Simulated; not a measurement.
# A two-dimensional sheet of GaAs of the honeycomb type: a line through an energy map, part 2 of 2

How does the energy of a two-dimensional sheet of GaAs of the honeycomb type (2 atoms in the cell) vary with lattice constant a of the sheet (both vectors scaled alike), at buckling: height of Ga1 above As2 = 0.000 Å?

DFT LDA, scalar-relativistic, plane waves, PAW. Earlier steps stand in the parts before.

**6. The run at (3.897 Å, 0.000 Å)**

The input, input.yaml:

```yaml
crystal:
  lattice:
    - [3.897, 0.0, 0.0]
    - [-1.9485, 3.3749009985, 0.0]
    - [0.0, 0.0, 28.0]
  atoms:
    - { symbol: Ga, position: [0.3333333333, 0.6666666667, 0.5] }
    - { symbol: As, position: [0.6666666667, 0.3333333333, 0.5] }
  periodic: [true, true, false]
basis:
  ecutwfc: 420
kpoints:
  mp_grid: { grid: [12, 12, 1] }
hamiltonian:
  xc: lda
  pseudopotentials: { kind: paw, paw: { folder: soft_1 } }
scf:
  occupations: { method: gaussian, width: 0.02 }
output:
  forces: true
  stress: true
  eigenvalues: true
```

Launch:

```sh
$ dft run input.yaml --threads 1 --pin off --max-ram 3072MiB --backend cpu --events-out ev --progress --plain --runs-dir out
```

Standard output:

```text
Warning: <dir> the record states the generating functional pbe (its physics header spells it `PBE`), which answers neither for hamiltonian.xc's functional nor for the lda family's — results may be inconsistent (PPs are generated against a specific XC)
Warning: <dir> the record states the generating functional pbe (its physics header spells it `PBE`), which answers neither for hamiltonian.xc's functional nor for the lda family's — results may be inconsistent (PPs are generated against a specific XC)
Warning: RAYON_NUM_THREADS=1 ignored (pool sized by the plan → 1); use --threads N
Engine: dft, aarch64-unknown-linux-gnu
Pseudopotentials: kind: paw
Pseudopotential: Ga, paw, valence charge 13, recommended cutoff 420 eV (normal), <dir>
Pseudopotential: As, paw, valence charge 15, recommended cutoff 420 eV (normal), <dir>
Functional definition: SPW92
  exchange = slater_x
  correlation = pw_c
Crystal: 2 atoms, lattice volume = 368.256 Å³
Basis set: ecut = 420 eV, 7281 PW (Γ)
Bands: 18, of which v1, the nominal top of the filled ones, is band 14 counted from 1 (13 counted from 0)
Symmetry: 12 space group operations
Space group: P-6m2 (ITA 187), of the structure as read, at distance tolerance 7.2e-5 Å
k-points: 19 of 144 (time reversal used)
Non-local potential: Ga, projectors of the file, l = 0: 2, l = 1: 2, l = 2: 3, l = 3: 1
Non-local potential: As, projectors of the file, l = 0: 2, l = 1: 2, l = 2: 3, l = 3: 1
PAW form: soft (Blöchl's): semilocal exchange-correlation on the pseudo side does not see the compensation charge
PAW frozen core: Ga, regenerated for the run's functional, and the local potential with it (the file was generated under x = pbe(κ = 0.804, μ = 0.2195149727645171), c = pbe(β = 0.06672455060314922))
PAW frozen core: As, regenerated for the run's functional, and the local potential with it (the file was generated under x = pbe(κ = 0.804, μ = 0.2195149727645171), c = pbe(β = 0.06672455060314922))
PAW one-centre angular grid: Ga, 590 points (default); XC on 64 Gauss nodes
PAW one-centre angular grid: As, 590 points (default); XC on 64 Gauss nodes
Initial density: superposition of atomic densities (neutral atoms: chi_scale 0, normalization atom)
Initial wavefunctions: pseudopotential atomic-orbital guess
Functional: x = slater, c = lda
SCF iter   1: F=—  HF=-8480.456081 eV  |F-HF|=—  |Δ(HF+E_count)|=         —  Δρ=1.50e-2  dr2=1.18e0  ethr=3.10e-3  ⟨swp⟩=10.8  Hψ=2371  notcnv=0
preconditioner: auto → none  [insulator: Δε(μ)=1.123 eV  Ē_g=15.028 eV  σ=0.020 eV  W_gap=1.00  n_scr=14 (ndim 8)  ℏωp=8.2 eV  f_vac=0.816  D(μ)=0.00/eV (n_scr^D=0)  ε∞_Penn≈1.3]
SCF iter   2: F=—  HF=-8480.105046 eV  |F-HF|=—  |Δ(HF+E_count)|=   3.51e-1  Δρ=6.85e-3  dr2=1.13e-1  ethr=3.10e-3  ⟨swp⟩=4.4  Hψ=853  notcnv=0
SCF iter   3: F=—  HF=-8480.076767 eV  |F-HF|=—  |Δ(HF+E_count)|=   2.83e-2  Δρ=2.56e-3  dr2=1.78e-2  ethr=4.03e-4  ⟨swp⟩=3.4  Hψ=813  notcnv=0
SCF iter   4: F=—  HF=-8480.073933 eV  |F-HF|=—  |Δ(HF+E_count)|=   2.83e-3  Δρ=1.08e-3  dr2=1.65e-3  ethr=6.35e-5  ⟨swp⟩=3.3  Hψ=805  notcnv=0
SCF iter   5: F=—  HF=-8480.073757 eV  |F-HF|=—  |Δ(HF+E_count)|=   1.75e-4  Δρ=1.58e-4  dr2=5.18e-5  ethr=5.88e-6  ⟨swp⟩=2.2  Hψ=685  notcnv=0
SCF iter   6: F=—  HF=-8480.073758 eV  |F-HF|=—  |Δ(HF+E_count)|=   1.13e-6  Δρ=7.35e-5  dr2=9.00e-6  ethr=1.85e-7  ⟨swp⟩=3.0  Hψ=748  notcnv=0
SCF iter   7: F=—  HF=-8480.073757 eV  |F-HF|=—  |Δ(HF+E_count)|=   1.07e-6  Δρ=6.01e-6  dr2=1.00e-7  ethr=3.21e-8  ⟨swp⟩=1.9  Hψ=424  notcnv=0
SCF iter   8: F=-8480.073757 eV  HF=-8480.073757 eV  |F-HF|=2.32e-9  |Δ(HF+E_count)|=   1.37e-8  Δρ=1.08e-6  dr2=1.90e-9  ethr=3.57e-10  ⟨swp⟩=10.7  Hψ=1983  notcnv=0
SCF 1 converged in 8 iterations: F = -8480.073757 eV  dr2 = 1.90e-9
SCF converged after 8 iterations
Free energy (F): -8480.073757 eV
Harris-Foulkes:  -8480.073757 eV  (|F-HF|=2.32e-9)
Internal energy: -8480.073757 eV  (E = F + TS)
E sigma→0 (E₀):  -8480.073757 eV
Fermi energy:    -4.923073 eV
--- Per-component energies (eV) ---
  E_band       = -691.656603
  E_kinetic    = 211.877920
  E_local      = -38099.545662  (includes V_loc(G=0)·N_el)
  E_nonlocal   = -481.468670
  E_hartree    = 19167.169301
  E_xc         = -133.607555
  E_vxc        = -130.760484  (∫ρ·V_xc dr)
  E_paw        = -3846.638583  (= ΣΔE_a)
  E_vpaw       = -526.099638  (= ΣTr[D̂ρ^β])
  E_aug_tail   = -0.000228  (compensation charges beyond the density's cutoff)
  E_ewald      = 14698.336010
  E_core_change = 3.803710  (= ΣΔE_core)
  E_smearing   = -0.000000  (= −TS)
  E_closure    = -0.000000  (closes the sum)
  Σ components = -8480.073757   (vs F -8480.073757, Δ=0.00e0)
--- Forces (eV/Å), atoms counted from 1 ---
  atom   1  Ga     0.00000000     0.00000000    -0.00000000
  atom   2  As     0.00000000    -0.00000000     0.00000000
  max |Σ_I F_I| component: 4.63e-18 eV/Å
--- 2D stress c σ (N/m, compression-positive) ---
        2.858024      -0.000000       0.000000
        0.000000       2.858024       0.000000
        0.000000       0.000000       0.000000
  P = ½ c Tr σ = 2.8580 N/m
--- Band table (eV; the first three rows and the last of 19) ---
  k-point 0: bands = ["-40.4613", "-40.4613", "-40.3537", "-40.3537", "-40.3419", "-20.6051", "-20.4920", "-20.4920", "-20.3530", "-20.3530", "-17.4885", "-7.8772", "-6.1172", "-6.1172", "-4.4645", "-1.2919", "-0.5959", "-0.5959"]
  k-point 1: bands = ["-40.4615", "-40.4613", "-40.3537", "-40.3537", "-40.3418", "-20.6028", "-20.4887", "-20.4872", "-20.3545", "-20.3532", "-17.4200", "-7.7936", "-7.0534", "-6.2837", "-3.6589", "-1.2131 (-1.2131°)", "-0.6553", "-0.2627"]
  k-point 2: bands = ["-40.4618", "-40.4610", "-40.3538", "-40.3537", "-40.3414", "-20.5994", "-20.4776", "-20.4740", "-20.3588", "-20.3537", "-17.2163", "-8.4755", "-7.5466", "-6.6765", "-2.9371", "-1.0263 (-1.0263°)", "-0.2256", "-0.1342"]
  k-point 18: bands = ["-40.4619", "-40.4616", "-40.3543", "-40.3540", "-40.3396", "-20.5879", "-20.4303", "-20.4143", "-20.3736", "-20.3617", "-15.5197", "-12.2827", "-9.6694", "-5.3819", "-3.2962", "0.3672", "0.7981", "2.2252"]
  ° read free of the cell's end (the report's vacuum.weakly_bound_levels)
```

It took 13 s on 1 thread of Arm Neoverse V1, shared host; peak memory 0.46 GiB.

From the log: gap on the mesh 0.92 eV; ionisation potential 5.38 eV; electron affinity 4.46 eV.

**7. Changing settings: ecutwfc 200 eV, xc r2scan**

Edit input.yaml of step 6 so:

```diff
@@ -10,3 +10,3 @@
 basis:
-  ecutwfc: 420
+  ecutwfc: "200 eV"
 kpoints:
@@ -14,3 +14,3 @@
 hamiltonian:
-  xc: lda
+  xc: r2scan
   pseudopotentials: { kind: paw, paw: { folder: soft_1 } }
@@ -20,3 +20,3 @@
   forces: true
+  eigenvalues: true
   stress: true
-  eigenvalues: true
```

Launch:

```sh
$ dft run input.yaml --threads 1 --pin off --max-ram 3072MiB --backend cpu --events-out ev --progress --plain --runs-dir out
```

Standard output (excerpt; [...] marks lines left out):

```text
Warning: basis.ecutwfc = 200 eV is below the records' recommended 500 eV, and the density's cutoff is lower with it unless basis.ecutrho_ratio is high enough to keep the records' density cutoff: compare with a run at a higher cutoff
Warning: RAYON_NUM_THREADS=1 ignored (pool sized by the plan → 1); use --threads N
[...]
Pseudopotentials: kind: paw
Pseudopotential: Ga, paw, valence charge 13, recommended cutoff 500 eV (meta_gga), <dir>
Pseudopotential: As, paw, valence charge 15, recommended cutoff 500 eV (meta_gga), <dir>
Functional definition: r2SCAN
[...]
Crystal: 2 atoms, lattice volume = 368.256 Å³
Basis set: ecut = 200 eV, 2399 PW (Γ), exchange–correlation on 72×72×540 points (64 copies of the dense FFT grid, shifted against one another)
Bands: 18, of which v1, the nominal top of the filled ones, is band 14 counted from 1 (13 counted from 0)
Symmetry: 12 space group operations
Space group: P-6m2 (ITA 187), of the structure as read, at distance tolerance 7.2e-5 Å
k-points: 19 of 144 (time reversal used)
[...]
SCF iter   1: F=—  HF=-8644.685278 eV  |F-HF|=—  |Δ(HF+E_count)|=         —  Δρ=1.61e-2  dr2=1.21e0  dr2_τ=3.68e-2  ethr=3.10e-3  ⟨swp⟩=7.6  Hψ=1834  notcnv=0
[...]
SCF iter   8: F=-8642.408368 eV  HF=-8642.408368 eV  |F-HF|=9.46e-11  |Δ(HF+E_count)|=   7.62e-8  Δρ=4.17e-7  dr2=6.36e-10  dr2_τ=7.96e-12  ethr=3.57e-10  ⟨swp⟩=8.6  Hψ=1691  notcnv=0
[...]
SCF converged after 8 iterations
Free energy (F): -8642.408368 eV
[...]
E sigma→0 (E₀):  -8642.408368 eV
Fermi energy:    -4.832703 eV
[...]
--- Forces (eV/Å), atoms counted from 1 ---
  atom   1  Ga    -0.00000000    -0.00000000     0.00000000
  atom   2  As     0.00000000    -0.00000000     0.00000000
[...]
--- 2D stress c σ (N/m, compression-positive) ---
        5.137058      -0.000000       0.000000
        0.000000       5.137058       0.000000
        0.000000       0.000000       0.000000
  P = ½ c Tr σ = 5.1371 N/m
--- Band table (eV; the first three rows and the last of 19) ---
  k-point 0: bands = ["-45.0969", "-45.0969", "-44.9147", "-44.8838", "-44.8838", "-24.0040", "-23.9545", "-23.9545", "-23.7918", "-23.7918", "-18.1691", "-7.9997", "-6.3191", "-6.3191", "-4.0986", "-1.0691 (-1.0715°)", "-0.4276", "-0.0339"]
[...]
  ° read free of the cell's end (the report's vacuum.weakly_bound_levels)
```

It took 10 s on 1 thread of Arm Neoverse V1, shared host; peak memory 0.48 GiB.

| run | ending | energy change | gap (eV) | force (eV/Å) | cycles | time |
| --- | --- | --- | --- | --- | --- | --- |
| step 6 | converged | - | 0.92 | 0.00 | 8 | 13 s |
| variant | converged | not comparable | 1.47 | 0.00 | 8 | 10 s |

After a change of functional the difference of the totals has no physical meaning; the gap on the mesh goes from 0.92 to 1.47 eV. The cutoff changed too. The cutoff is under what these potentials recommend, as the log warns, so basis error is mixed in.

**8. The run at (3.960 Å, 0.000 Å)**

Edit input.yaml of step 6 so:

```diff
@@ -2,4 +2,4 @@
   lattice:
-    - [3.897, 0.0, 0.0]
-    - [-1.9485, 3.3749009985, 0.0]
+    - [3.96, 0.0, 0.0]
+    - [-1.98, 3.429460599, 0.0]
     - [0.0, 0.0, 28.0]
```

Launch:

```sh
$ dft run input.yaml --threads 1 --pin off --max-ram 3072MiB --backend cpu --events-out ev --progress --plain --runs-dir out
```

Standard output (excerpt; [...] marks lines left out):

```text
Warning: <dir> the record states the generating functional pbe (its physics header spells it `PBE`), which answers neither for hamiltonian.xc's functional nor for the lda family's — results may be inconsistent (PPs are generated against a specific XC)
[...]
Warning: RAYON_NUM_THREADS=1 ignored (pool sized by the plan → 1); use --threads N
[...]
Pseudopotentials: kind: paw
Pseudopotential: Ga, paw, valence charge 13, recommended cutoff 420 eV (normal), <dir>
Pseudopotential: As, paw, valence charge 15, recommended cutoff 420 eV (normal), <dir>
Functional definition: SPW92
[...]
Crystal: 2 atoms, lattice volume = 380.259 Å³
Basis set: ecut = 420 eV, 7521 PW (Γ)
Bands: 18, of which v1, the nominal top of the filled ones, is band 14 counted from 1 (13 counted from 0)
Symmetry: 12 space group operations
Space group: P-6m2 (ITA 187), of the structure as read, at distance tolerance 7.2e-5 Å
k-points: 19 of 144 (time reversal used)
[...]
SCF iter   1: F=—  HF=-8480.487751 eV  |F-HF|=—  |Δ(HF+E_count)|=         —  Δρ=1.44e-2  dr2=1.15e0  ethr=3.10e-3  ⟨swp⟩=10.9  Hψ=2363  notcnv=0
[...]
SCF iter   8: F=-8480.123595 eV  HF=-8480.123595 eV  |F-HF|=7.46e-11  |Δ(HF+E_count)|=   8.67e-8  Δρ=6.20e-7  dr2=6.43e-10  ethr=3.57e-10  ⟨swp⟩=9.9  Hψ=1938  notcnv=0
[...]
SCF converged after 8 iterations
Free energy (F): -8480.123595 eV
[...]
E sigma→0 (E₀):  -8480.123595 eV
Fermi energy:    -5.151425 eV
[...]
--- Forces (eV/Å), atoms counted from 1 ---
  atom   1  Ga    -0.00000000    -0.00000000    -0.00000000
  atom   2  As     0.00000000     0.00000000     0.00000000
[...]
--- 2D stress c σ (N/m, compression-positive) ---
        0.935617       0.000000       0.000000
        0.000000       0.935617       0.000000
        0.000000       0.000000       0.000000
  P = ½ c Tr σ = 0.9356 N/m
--- Band table (eV; the first three rows and the last of 19) ---
  k-point 0: bands = ["-40.5003", "-40.5003", "-40.3907", "-40.3907", "-40.3752", "-20.5992", "-20.4971", "-20.4971", "-20.3849", "-20.3849", "-17.3435", "-7.7546", "-6.2112", "-6.2112", "-4.9079", "-1.2835", "-0.7566", "-0.7566"]
[...]
  ° read free of the cell's end (the report's vacuum.weakly_bound_levels)
```

Wall time 13 s (1 thread of Arm Neoverse V1, shared host); peak memory 0.46 GiB.

This gives gap on the mesh 0.49 eV (a mesh can miss band crossings, so it may be none).

**9. Point (4.024 Å, 0.000 Å)**

Edit input.yaml of step 8 so:

```diff
@@ -2,4 +2,4 @@
   lattice:
-    - [3.96, 0.0, 0.0]
-    - [-1.98, 3.429460599, 0.0]
+    - [4.024, 0.0, 0.0]
+    - [-2.012, 3.4848862248, 0.0]
     - [0.0, 0.0, 28.0]
```

Launch:

```sh
$ dft run input.yaml --threads 1 --pin off --max-ram 3072MiB --backend cpu --events-out ev --progress --plain --runs-dir out
```

Standard output (excerpt; [...] marks lines left out):

```text
[...]
SCF converged after 8 iterations
Free energy (F): -8480.126602 eV
[...]
E sigma→0 (E₀):  -8480.126598 eV
Entropy (-TS):   -0.000007 eV (-0.004 meV/atom)
Fermi energy:    -5.367397 eV
[...]
--- Forces (eV/Å), atoms counted from 1 ---
  atom   1  Ga     0.00000000    -0.00000000     0.00000000
  atom   2  As     0.00000000     0.00000000     0.00000000
[...]
--- 2D stress c σ (N/m, compression-positive) ---
       -0.656678      -0.000000       0.000000
        0.000000      -0.656678       0.000000
        0.000000       0.000000       0.000000
  P = ½ c Tr σ = -0.6567 N/m
--- Band table (eV; the first three rows and the last of 19) ---
  k-point 0: bands = ["-40.5404", "-40.5404", "-40.4276", "-40.4276", "-40.4083", "-20.6016", "-20.5078", "-20.5078", "-20.4190", "-20.4190", "-17.1979", "-7.6350", "-6.2927", "-6.2927", "-5.3322", "-1.2723", "-0.9089", "-0.9089"]
[...]
  ° read free of the cell's end (the report's vacuum.weakly_bound_levels)
```

It took 13 s on 1 thread of Arm Neoverse V1, shared host; peak memory 0.47 GiB.

Read from this run: gap on the mesh 0.07 eV (a mesh can miss band crossings, so it may be none).

**10. The run at (4.151 Å, 0.000 Å)**

Edit input.yaml of step 9 so:

```diff
@@ -2,4 +2,4 @@
   lattice:
-    - [4.024, 0.0, 0.0]
-    - [-2.012, 3.4848862248, 0.0]
+    - [4.151, 0.0, 0.0]
+    - [-2.0755, 3.5948714511, 0.0]
     - [0.0, 0.0, 28.0]
```

Launch:

```sh
$ dft run input.yaml --threads 1 --pin off --max-ram 3072MiB --backend cpu --events-out ev --progress --plain --runs-dir out
```

Standard output (excerpt; [...] marks lines left out):

```text
[...]
SCF converged after 8 iterations
Free energy (F): -8480.029694 eV
[...]
E sigma→0 (E₀):  -8480.029616 eV
Entropy (-TS):   -0.000157 eV (-0.078 meV/atom)
Fermi energy:    -5.414130 eV
[...]
--- Forces (eV/Å), atoms counted from 1 ---
  atom   1  Ga    -0.00000000    -0.00000000    -0.00000000
  atom   2  As    -0.00000000     0.00000000     0.00000000
[...]
--- 2D stress c σ (N/m, compression-positive) ---
       -2.777131       0.000000       0.000000
        0.000000      -2.777131       0.000000
        0.000000       0.000000       0.000000
  P = ½ c Tr σ = -2.7771 N/m
--- Band table (eV; the first three rows and the last of 19) ---
  k-point 0: bands = ["-40.6052", "-40.6052", "-40.4863", "-40.4863", "-40.4606", "-20.5893", "-20.5063", "-20.5063", "-20.4536", "-20.4536", "-16.9045", "-7.4037", "-6.4035", "-6.4035", "-6.0800", "-1.2433", "-1.1645", "-1.1645"]
[...]
  ° read free of the cell's end (the report's vacuum.weakly_bound_levels)
```

Run time: 15 s. Hardware: 1 thread of Arm Neoverse V1, shared host; peak memory 0.48 GiB.

This gives work function 5.41 eV.

**11. Results**

The summary covers parts 1 to 2.

| lattice constant a of the sheet (both vectors scaled alike) (Å) | step | energy (meV/atom) | slope (meV/atom per Å) | band gap on the k-mesh (eV) |
| --- | --- | --- | --- | --- |
| 3.706 | 3 | 291 | −2302 | 2.13 |
| 3.770 | 4 | 165 | −1641 | 1.84 |
| 3.833 | 5 | 80 | −1084 | 1.38 |
| 3.897 | 6 | 26 | −602 | 0.92 |
| 3.960 | 8 | 1.5 | −200 | 0.49 |
| 4.024 | 9 | 0 | 143 | 0.07 |
| 4.087 | – | 16 | 384 | 0.00 |
| 4.151 | 10 | 48 | 623 | 0.00 |

Energies count from the lowest point of the line. Rows without a step come from runs not printed here or follow by symmetry. Slopes come from the forces (and the stress, where the cell changes), not from differences of energies.

| run | outcome |
| --- | --- |
| step 7, run with ecutwfc 200 eV, xc r2scan (against step 6) | converged; the gap on the mesh goes from 0.92 to 1.47 eV |

What this shows: Along the line the energy is lowest at 4.024 Å. Energies and slopes round the minimum, fitted together, put the minimum at 3.9956 Å, with a curvature of about 5800 meV/atom per Å². The highest point computed, at 3.706 Å, lies 291 meV/atom above the lowest. The gap on the mesh reads zero on part of the line; semilocal functionals close small gaps early. This is one cut through a surface in two coordinates; the map's lowest point lies off it. The gap on the mesh closes on part of the grid.
